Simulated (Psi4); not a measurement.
# A workflow on SnH3OF (SMILES [OH][SnH2][F]), part 2 of 4

Psi4 1.11. The steps go on from the part before.

### 4 The doublet cation: a structure relaxation at UB3LYP/def2-SVPD (density fitting, core potential) (run 3)

run.py reads:

```python
import psi4

psi4.set_memory('1600 MB')
psi4.set_num_threads(1)
psi4.set_output_file('psi4.out', False)

geom = psi4.geometry("""
1 2
O     -2.74709298    -0.64474810    -0.83176862
Sn     0.57097319     0.49348875     0.53801826
F      2.73385545    -2.53273378     0.58381955
H     -2.68648001    -1.33689997    -2.51837754
H      2.08325109     2.50849049    -1.48431940
H     -0.00464495     1.30141281     3.59605055
units au
symmetry c1
""")

options = {'reference': 'uks', 'geom_maxiter': 50}
psi4.set_options(options)

e_tot = psi4.optimize('b3lyp/def2-SVPD', molecule=geom)
print(f'b3lyp/def2-SVPD energy: {e_tot:.10f} Eh')
print(geom.to_string(dtype='xyz', units='Angstrom'))
for k, v in sorted(psi4.core.scalar_variables().items()):
    print(f'{k:45s} {v:18.10f}')
```

On the command line:

```
$ python run.py
```

psi4.out:

```text
Psi4 1.11 release

gradient() will perform analytic gradient computation.

   => Loading Basis Set <=

    Name: DEF2-SVPD
    Role: ORBITAL
    Keyword: BASIS

    !!!  WARNING: ECP capability is in beta. Please check occupations closely.  !!!

         ---------------------------------------------------------
                                   SCF
                              UKS Reference
                        1 Threads,   1525 MiB Core
         ---------------------------------------------------------

  ==> Geometry <==

    Molecular point group: c1
    Full point group: C1

    Geometry (in Bohr), charge = 1, multiplicity = 2:

       Center              X                  Y                   Z               Mass
    ------------   -----------------  -----------------  -----------------  -----------------
         O           -3.227387846659    -0.665215264248    -1.223661417934    15.994914619570
         SN           0.090678323341     0.473021585752     0.146125462066   119.902201630000
         F            2.253560583341    -2.553200944248     0.191926752066    18.998403162730
         H           -3.166774876659    -1.357367134248    -2.910270337934     1.007825032230
         H            1.602956223341     2.488023325752    -1.876212197934     1.007825032230
         H           -0.484939816659     1.280945645752     3.204157752066     1.007825032230

  Running in c1 symmetry.

  Rotational constants: A =      0.34775  B =      0.17767  C =      0.12637 [cm^-1]
  Rotational constants: A =  10425.19399  B =   5326.46110  C =   3788.59492 [MHz]
  Nuclear repulsion =  142.583695509919522

  Charge       = 1
  Multiplicity = 2
  Electrons    = 41
  Nalpha       = 21
  Nbeta        = 20

  ==> Algorithm <==

  SCF Algorithm Type is DF.
  DIIS enabled.
  MOM disabled.
  Fractional occupation disabled.
  Guess Type is SAD.
  Energy threshold   = 1.00e-08
  Density threshold  = 1.00e-08
  Integral threshold = 1.00e-12

  ==> Primary Basis <==

  Basis Set: DEF2-SVPD
    Blend: DEF2-SVPD
    Number of shells: 42
    Number of basis functions: 102
    Number of Cartesian functions: 109
    Spherical Harmonics?: true
    Max angular momentum: 2

  Core potential: DEF2-SVPD
    Number of shells: 4
    Number of ECP primitives: 18
    Number of ECP core electrons: 28
    Max angular momentum: 3

  ==> DFT Potential <==

   => LibXC <=

    Version 7.1.2

   => Composite Functional: B3LYP <=

    B3LYP Hyb-GGA Exchange-Correlation Functional

    Deriv               =              1
    GGA                 =           TRUE
    Meta                =          FALSE

    Exchange Hybrid     =           TRUE
    MP2 Hybrid          =          FALSE

   => Exchange Functionals <=

    0.0800   Slater exchange
    0.7200         Becke 88

   => Exact (HF) Exchange <=

    0.2000               HF

   => Correlation Functionals <=

    0.1900   Vosko, Wilk & Nusair (VWN5_RPA)
    0.8100   Lee, Yang & Parr

   => LibXC Density Thresholds  <==

    XC_HYB_GGA_XC_B3LYP:  1.00E-15

   => Molecular Quadrature <=

    Radial Scheme          =       TREUTLER
    Pruning Scheme         =           NONE
    Nuclear Scheme         =       TREUTLER

    Blocking Scheme        =         OCTREE
    BS radius alpha        =              1
    Pruning alpha          =              1
    Radial Points          =             75
    Spherical Points       =            302
    Total Points           =         131651
    Total Blocks           =           1055
    Max Points             =            256
    Max Functions          =            101
    Weights Tolerance      =       1.00E-15

   => Loading Basis Set <=

    Name: (DEF2-SVPD AUX)
    Role: JKFIT
    Keyword: DF_BASIS_SCF

  ==> Integral Setup <==

  DFHelper Memory: AOs need 0.037 GiB; user supplied 0.787 GiB.
  SCF_SUBTYPE=INCORE selected. In-core MEM_DF algorithm will be used.
  Using in-core AOs.

  ==> MemDFJK: Density-Fitted J/K Matrices <==

    J tasked:                   Yes
    K tasked:                   Yes
    wK tasked:                   No
    Memory [MiB]:               806
    Algorithm:                 Core
    Schwarz Cutoff:           1E-12
    Mask sparsity (%):       0.4229
    Fitting Condition:        1E-10

   => Auxiliary Basis Set <=

  Basis Set: (DEF2-SVPD AUX)
    Blend: DEF2-UNIVERSAL-JKFIT
    Number of shells: 114
    Number of basis functions: 426
    Number of Cartesian functions: 555
    Spherical Harmonics?: true
    Max angular momentum: 5

  Cached 100.0% of DFT collocation blocks in 0.330 [GiB].

  Minimum eigenvalue in the overlap matrix is 7.1712555690E-04.
  Reciprocal condition number of the overlap matrix is 1.0689986537E-04.
    Using symmetric orthogonalization.

  ==> Pre-Iterations <==

  SCF Guess: Superposition of Atomic Densities via on-the-fly atomic UHF (no occupation information).

   -------------------------
    Irrep   Nso     Nmo
   -------------------------
     A        102     102
   -------------------------
    Total     102     102
   -------------------------

  ==> Iterations <==

                           Total Energy        Delta E     RMS |[F,P]|

[... 9 lines left out ...]
   @DF-UKS iter   9:  -390.72760465796750   -2.64623e-04   7.07722e-05 DIIS
[... 9 lines left out ...]
   @DF-UKS iter  19:  -390.72764432864233   -9.43601e-12   5.92224e-09 DIIS
[... 67 lines left out ...]
    One-Electron Energy =                -894.4715480767590634
[... 161 lines left out ...]
	                                 ==> Convergence Check <==
[... 156 lines left out ...]
   @DF-UKS iter   3:  -390.73729770240431   -4.71067e-03   3.91117e-04 DIIS/ADIIS
[... 9 lines left out ...]
   @DF-UKS iter  13:  -390.73827153791945   -2.33001e-09   4.21095e-07 DIIS
[... 18 lines left out ...]
    Final Occupation by Irrep:
[... 41 lines left out ...]
 Dipole Y            :         16.3027245          -15.4137932            0.8889314
[... 216 lines left out ...]
   @DF-UKS iter   1:  -390.74410809841004   -2.42149e-02   2.61530e-04 DIIS/ADIIS
[... 9 lines left out ...]
   @DF-UKS iter  11:  -390.74545848700996   -2.59022e-07   5.14337e-07 DIIS
[... 17 lines left out ...]
   @S   Observed:                5.000000000E-01
[... 42 lines left out ...]
 Dipole X            :          7.6393519           -8.8112881           -1.1719361
[... 216 lines left out ...]
   @DF-UKS iter   0:  -390.74051325402985   -3.90741e+02   1.50077e-03
[... 9 lines left out ...]
   @DF-UKS iter  10:  -390.74742049649768   -1.86534e-06   9.34093e-07 DIIS
[... 17 lines left out ...]
   @S^2 Observed:                7.539736760E-01
[... 19 lines left out ...]
    VV10 Nonlocal Energy =                  0.0000000000000000
[... 202 lines left out ...]
    Weights Tolerance      =       1.00E-15
[... 40 lines left out ...]
   @DF-UKS iter   8:  -390.74820395650619   -1.23400e-08   3.26099e-07 DIIS
[... 17 lines left out ...]
   @S^2 Observed:                7.540024388E-01
[... 19 lines left out ...]
    VV10 Nonlocal Energy =                  0.0000000000000000
[... 202 lines left out ...]
    Weights Tolerance      =       1.00E-15
[... 40 lines left out ...]
   @DF-UKS iter   8:  -390.74894819441255   -4.45531e-06   5.56743e-06 DIIS
[... 17 lines left out ...]
   @Spin Contamination Metric:   3.619626046E-03
[... 19 lines left out ...]
    DFT Exchange-Correlation Energy =     -30.7161731003898311
[... 129 lines left out ...]
	   Step    Total Energy     Delta E     Max Force     RMS Force      Max Disp      RMS Disp
[... 102 lines left out ...]
   @DF-UKS iter   6:  -390.74916843159895   -8.86708e-07   5.18186e-06 DIIS
[... 17 lines left out ...]
   @Spin Contamination Metric:   3.599752322E-03
[... 19 lines left out ...]
    DFT Exchange-Correlation Energy =     -30.7121307333543676
[... 129 lines left out ...]
	   Step    Total Energy     Delta E     Max Force     RMS Force      Max Disp      RMS Disp
[... 102 lines left out ...]
   @DF-UKS iter   6:  -390.74926620673222   -1.98296e-07   2.65233e-06 DIIS
[... 17 lines left out ...]
   @S^2 Expected:                7.500000000E-01
[... 19 lines left out ...]
    Empirical Dispersion Energy =           0.0000000000000000
[... 130 lines left out ...]
	  Convergence Criteria     1.00e-06 *    3.00e-04 *             o    1.20e-03 *             o
[... 101 lines left out ...]
   @DF-UKS iter   7:  -390.74934614210747   -1.42480e-07   1.21836e-06 DIIS
[... 17 lines left out ...]
   @S^2 Observed:                7.535742299E-01
[... 19 lines left out ...]
    VV10 Nonlocal Energy =                  0.0000000000000000
[... 202 lines left out ...]
    Weights Tolerance      =       1.00E-15
[... 29 lines left out ...]
   @DF-UKS iter   8:  -390.74935457930297   -2.04921e-10   4.86999e-08 DIIS
[... 17 lines left out ...]
   @S   Observed:                5.000000000E-01
[... 42 lines left out ...]
 Dipole X            :         10.1588700          -11.2313850           -1.0725150
[... 199 lines left out ...]
   @DF-UKS iter   0:  -390.74990868066038   -3.90750e+02   4.37484e-05
[... 9 lines left out ...]
   @DF-UKS iter  10:  -390.74935574322893   -1.48844e-09   2.59340e-08 DIIS
[... 27 lines left out ...]
    Nuclear Repulsion Energy =            138.4170164505056562
[... 75 lines left out ...]
    Weights Tolerance      =       1.00E-15
[... 156 lines left out ...]
   @DF-UKS iter   3:  -390.74935499230202   -8.04498e-08   2.40845e-06 DIIS
[... 17 lines left out ...]
   @Spin Contamination Metric:   3.565337857E-03
[... 59 lines left out ...]
    DFT Exchange-Correlation Energy =     -30.7125054023894570
    Empirical Dispersion Energy =           0.0000000000000000
    VV10 Nonlocal Energy =                  0.0000000000000000
    Total Energy =                       -390.7493551409235693

  UHF NO Occupations:
  HONO-2 :   19  A 1.9995617
  HONO-1 :   20  A 1.9992633
  HONO-0 :   21  A 1.0000000
  LUNO+0 :   22  A 0.0007367
  LUNO+1 :   23  A 0.0004383
  LUNO+2 :   24  A 0.0003302
  LUNO+3 :   25  A 0.0002348

Computation Completed

Properties will be evaluated at   0.000000,   0.000000,   0.000000 [a0]

Properties computed using the SCF density matrix

 Multipole Moments:

 ------------------------------------------------------------------------------------
     Multipole            Electronic (a.u.)      Nuclear  (a.u.)        Total (a.u.)
 ------------------------------------------------------------------------------------

 L = 1.  Multiply by 2.5417464519 to convert [e a0] to [Debye]
 Dipole X            :         10.2079905          -11.2700372           -1.0620467
 Dipole Y            :         18.0573763          -17.3531326            0.7042437
 Dipole Z            :         10.6973449          -10.9726102           -0.2752654
 Magnitude           :                                                    1.3037153

 ------------------------------------------------------------------------------------

	total time  =         10 seconds =       0.17 minutes

         ------------------------------------------------------------
                                   SCF GRAD
         ------------------------------------------------------------

  ==> Geometry <==

    Molecular point group: c1
    Full point group: C1

    Geometry (in Bohr), charge = 1, multiplicity = 2:

       Center              X                  Y                   Z               Mass
    ------------   -----------------  -----------------  -----------------  -----------------
         O           -3.380285498169    -0.502801676950    -1.775685212519    15.994914619570
         SN           0.234184717423     0.509459518358     0.276183088975   119.902201630000
         F            1.539571162461    -2.851759205347    -0.186102627818    18.998403162730
         H           -3.583541177903    -2.246980849447    -2.424130189730     1.007825032230
         H            1.402108555478     2.514439435922    -1.931961584595     1.007825032230
         H           -1.054524822521     0.859545675901     3.187858931294     1.007825032230

  Nuclear repulsion =  138.428379901939451

   => Molecular Quadrature <=

    Radial Scheme          =       TREUTLER
    Pruning Scheme         =           NONE
    Nuclear Scheme         =       TREUTLER

    Blocking Scheme        =         OCTREE
    BS radius alpha        =              1
    Pruning alpha          =              1
    Radial Points          =             75
    Spherical Points       =            302
    Total Points           =         131659
    Total Blocks           =           1052
    Max Points             =            256
    Max Functions          =            101
    Weights Tolerance      =       1.00E-15

  -Total Gradient:
     Atom            X                  Y                   Z
    ------   -----------------  -----------------  -----------------
       1        0.000052654183    -0.000250386976    -0.000057435182
       2       -0.000036031900    -0.000015030674    -0.000008338424
       3        0.000009355614    -0.000097582242    -0.000058241945
       4       -0.000057648930     0.000213438838     0.000063568246
       5        0.000034852463    -0.000075662272    -0.000001419722
       6        0.000005835534    -0.000059696853    -0.000025902511

	total time  =          4 seconds =       0.07 minutes

    			-----------------------------------------

    			 OPTKING 3.0: for geometry optimizations

    			        with contributions from

    			-----------------------------------------

	                            ===> Fragment 1 <==

	 Z (Atomic Numbers)          Masses                          Geom
	       8.000000            15.994915         -3.38028550 -0.50280168 -1.77568521
	      50.000000            119.902202         0.23418472  0.50945952  0.27618309
	       9.000000            18.998403          1.53957116 -2.85175921 -0.18610263
	       1.000000             1.007825         -3.58354118 -2.24698085 -2.42413019
	       1.000000             1.007825          1.40210856  2.51443944 -1.93196158
	       1.000000             1.007825         -1.05452482  0.85954568  3.18785893

	 - Coordinate -           - BOHR/RAD -       - ANG/DEG -
	 R(1,2)           =         4.277760           2.263693
	 R(1,4)           =         1.871885           0.990559
	 R(2,3)           =         3.635317           1.923727
[... 11 lines of this table left out ...]
	 D(4,1,2,6)       =        -1.940198        -111.165164

	        --- Internal Coordinate Step in ANG or DEG, aJ/ANG or AJ/DEG ---
	-------------------------------------------------------------------------------
	           Coordinate      Previous         Force          Change          New
	           ----------      --------        ------          ------        ------
	               R(1,2)       2.26369        0.00026        0.00011       2.26380
	               R(1,4)       0.99056        0.00192        0.00024       0.99079
	               R(2,3)       1.92373       -0.00032       -0.00002       1.92370
[... 11 lines of this table left out ...]
	           D(4,1,2,6)    -111.16516        0.00000       -0.20578    -111.37094
	-------------------------------------------------------------------------------

	                                 ==> Convergence Check <==

	Measures of convergence in internal coordinates in au.

	Criteria marked as inactive (o), active & met (*), and active & unmet ( ).

	----------------------------------------------------------------------------------------------
	   Step    Total Energy     Delta E     Max Force     RMS Force      Max Disp      RMS Disp
	----------------------------------------------------------------------------------------------
	  Convergence Criteria     1.00e-06 *    3.00e-04 *             o    1.20e-03 *             o
	----------------------------------------------------------------------------------------------
	    12    -390.74935514    6.02e-07 *    2.33e-04 *    7.19e-05 o    4.07e-03      1.72e-03 o  ~
	----------------------------------------------------------------------------------------------

Next Geometry in Ang
	Fragment 1 (Ang)

	    O  -1.7891590919  -0.2663484401  -0.9391928534
	   Sn   0.1237603882   0.2695860096   0.1463124210
	    F   0.8130540299  -1.5097024286  -0.0979125994
	    H  -1.8945793385  -1.1889858011  -1.2845921825
	    H   0.7407481615   1.3307482934  -1.0226632546
	    H  -0.5563579461   0.4555245349   1.6878626509

    Final optimized geometry and variables:
    Molecular point group: c1
    Full point group: C1

    Geometry (in Bohr), charge = 1, multiplicity = 2:

    O           -3.380285498169    -0.502801676950    -1.775685212519
    SN           0.234184717423     0.509459518358     0.276183088975
    F            1.539571162461    -2.851759205347    -0.186102627818
    H           -3.583541177903    -2.246980849447    -2.424130189730
    H            1.402108555478     2.514439435922    -1.931961584595
    H           -1.054524822521     0.859545675901     3.187858931294

[set-up sections that repeat, and orbital energies of the middle runs, are left out above]
```

Standard output:

```text
Optimizer: Optimization complete!
b3lyp/def2-SVPD energy: -390.7493551409 Eh
6
1 2 FH3OSn
O                    -1.788770051189    -0.266071188928    -0.939652147789
Sn                    0.123925215547     0.269594366874     0.146149796658
F                     0.814705973379    -1.509085981788    -0.098481269487
H                    -1.896328324844    -1.189051058339    -1.282794452102
H                     0.741963894445     1.330584047100    -1.022350042458
H                    -0.558030504164     0.454851983217     1.686942297272

CURRENT ENERGY                                   -390.7493551409
CURRENT REFERENCE ENERGY                         -390.7493551409
DD SOLVATION ENERGY                                 0.0000000000
DFT FUNCTIONAL TOTAL ENERGY                      -390.7493551409
DFT TOTAL ENERGY                                 -390.7493551409
DFT VV10 ENERGY                                     0.0000000000
DFT XC ENERGY                                     -30.7125054024
GRID ELECTRONS ALPHA                               21.0000044415
GRID ELECTRONS BETA                                20.0000087508
GRID ELECTRONS TOTAL                               41.0000131923
NUCLEAR REPULSION ENERGY                          138.4283799019
ONE-ELECTRON ENERGY                              -886.5890708019
OPTIMIZATION ITERATIONS                            12.0000000000
PCM POLARIZATION ENERGY                             0.0000000000
PE ENERGY                                           0.0000000000
SCF ITERATION ENERGY                             -390.7493551409
SCF ITERATIONS                                     11.0000000000
SCF TOTAL ENERGY                                 -390.7493551409
TWO-ELECTRON ENERGY                               388.1238411614
XC GRID RADIAL POINTS                              75.0000000000
XC GRID SPHERICAL POINTS                          302.0000000000
XC GRID TOTAL POINTS                           131659.0000000000
```

Run time: 3.5 min. Hardware: 1 thread of Intel Xeon Platinum 8259CL at 2.50GHz (Skylake/Cascade Lake), shared host; peak memory 0.65 GiB.

Step by step:

```tsv
step	energy from the first frame kept (eV)	largest force (eV/Å)
0	0.0000	2.5372
1	-0.2892	1.3947
2	-0.4847	0.7916
3	-0.5381	0.3371
4	-0.5595	0.1929
5	-0.5800	0.2379
6	-0.5858	0.1187
7	-0.5884	0.0512
8	-0.5905	0.0800
9	-0.5908	0.0264
10	-0.5908	0.0101
11	-0.5908	0.0135
```

After the run. Bond lengths: O1–Sn2 2.264 Å, Sn2–F3 1.924 Å, O1–H4 0.991 Å, Sn2–H5 1.695 Å, Sn2–H6 1.695 Å. Angles: O1–Sn2–F3 91.4°, O1–Sn2–H5 97.2°, O1–Sn2–H6 97.0°, F3–Sn2–H5 111.1°, F3–Sn2–H6 111.2°, Sn2–O1–H4 118.6°, H5–Sn2–H6 134.8°.

[end of part 2 of 4]
